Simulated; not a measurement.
A first try at a ladder of methods at one geometry of C2H5NOSi, SMILES C#C[SiH](N)O, using the program through its Python package.

The script reads `c2h5nosi.xyz`:
```text
10

C     2.44650   -0.50470    0.69750
C     1.27890   -0.25380    0.56870
Si   -0.52330    0.13600    0.35840
N    -1.04090   -0.38790   -1.16300
O    -0.85960    1.74660    0.29490
H     3.48330   -0.72520    0.80980
H    -1.38290   -0.53910    1.34570
H    -0.87290   -1.38800   -1.22970
H    -2.04970   -0.27220   -1.20310
H    -0.47930    2.18830   -0.47910
```

`run_methods.py`
```python
"""One geometry of C2H5NOSi, method by method."""

from pathlib import Path
import warnings

import dft as az
import numpy as np

warnings.simplefilter("ignore", az.DeckWarning)

molecule = az.Crystal.molecule_from_extxyz("c2h5nosi.xyz")

calculation = molecule.calculation().basis(gaussian="def2-SVP").kpoints(2, 2, 2)

print("functional    E (Ha)        dipole (D)   HOMO (eV)  LUMO (eV)")
for name in ["pbe0", "r2scan", "lda", "b3lyp", "r2scan0", "pbe"]:
    data = calculation.functional(name).forces().orbitals().run(threads=1, runs_dir="runs").report
    lines = Path(data["orbitals_path"]).read_text().splitlines()
    field_of = lambda key: [line.split("=")[1].strip() for line in lines if line.startswith(key)]
    orbitals = [(27.211386 * float(e), s, float(n)) for e, s, n in zip(field_of("Ene="), field_of("Spin="), field_of("Occup="))]
    homo = max(e for e, _, n in orbitals if n > 0.5)
    lumo = min(e for e, _, n in orbitals if n < 0.5)
    dipole = 4.803205 * np.linalg.norm(data["charge_distribution"]["dipole_moment_e_ang"])
    print(f"{name:10s} {data['free_energy_ev'] / 27.211386246:14.6f} {dipole:9.3f} {homo:11.3f} {lumo:10.3f}")
```

Running `python run_methods.py` prints:
```text
functional    E (Ha)        dipole (D)   HOMO (eV)  LUMO (eV)
Traceback (most recent call last):
  File "run_methods.py", line 17, in <module>
    data = calculation.functional(name).forces().orbitals().run(threads=1, runs_dir="runs").report
           ~~~~~~~~~~~~~~~~~~~~~~~~~~~~~~~~~~~~~~~~~~~~~~~~~~~~^^^^^^^^^^^^^^^^^^^^^^^^^^^^
  ...
dft.RefusalError: invalid value for `basis.gaussian`: such a run doesn't read kpoints; remove what it names
```
(Library frames cut from the traceback.)

Find the fault and give the corrected script.

The fault: a molecule in a Gaussian basis takes no k-points. The correction:

```diff
--- before
+++ after
@@ -12,3 +12,3 @@
 
-calculation = molecule.calculation().basis(gaussian="def2-SVP").kpoints(2, 2, 2)
+calculation = molecule.calculation().basis(gaussian="def2-SVP")
```

After the fix:

```console
$ python run_methods.py
functional    E (Ha)        dipole (D)   HOMO (eV)  LUMO (eV)
pbe0          -498.073595     1.394      -7.571     -0.022
r2scan        -498.292937     1.374      -6.400     -0.744
lda           -495.548447     1.383      -6.106     -1.165
b3lyp         -498.457239     1.355      -7.264     -0.184
r2scan0       -498.262711     1.431      -7.829      0.101
pbe           -498.031347     1.319      -6.011     -0.945
```

Caveats:
- Total energies depend on the basis set; only differences at equal settings carry meaning.
- The geometry is a force-field or estimated start, not a minimum of this method, and the basis set is short of its limit. A lower total doesn't mark the better method: functionals have no common bound, and MP2 and coupled cluster aren't variational.
- b3lyp holds the VWN-RPA fit, as in Gaussian; the form of ORCA and Turbomole is b3lyp5.
- Levels such as HOMO and LUMO are orbital energies: with these approximate functionals they aren't the ionisation energy and electron affinity, and their gap isn't the fundamental gap.
- It ran for 24 s on 1 thread of Arm Neoverse V2 (shared host), peak memory 0.28 GiB.
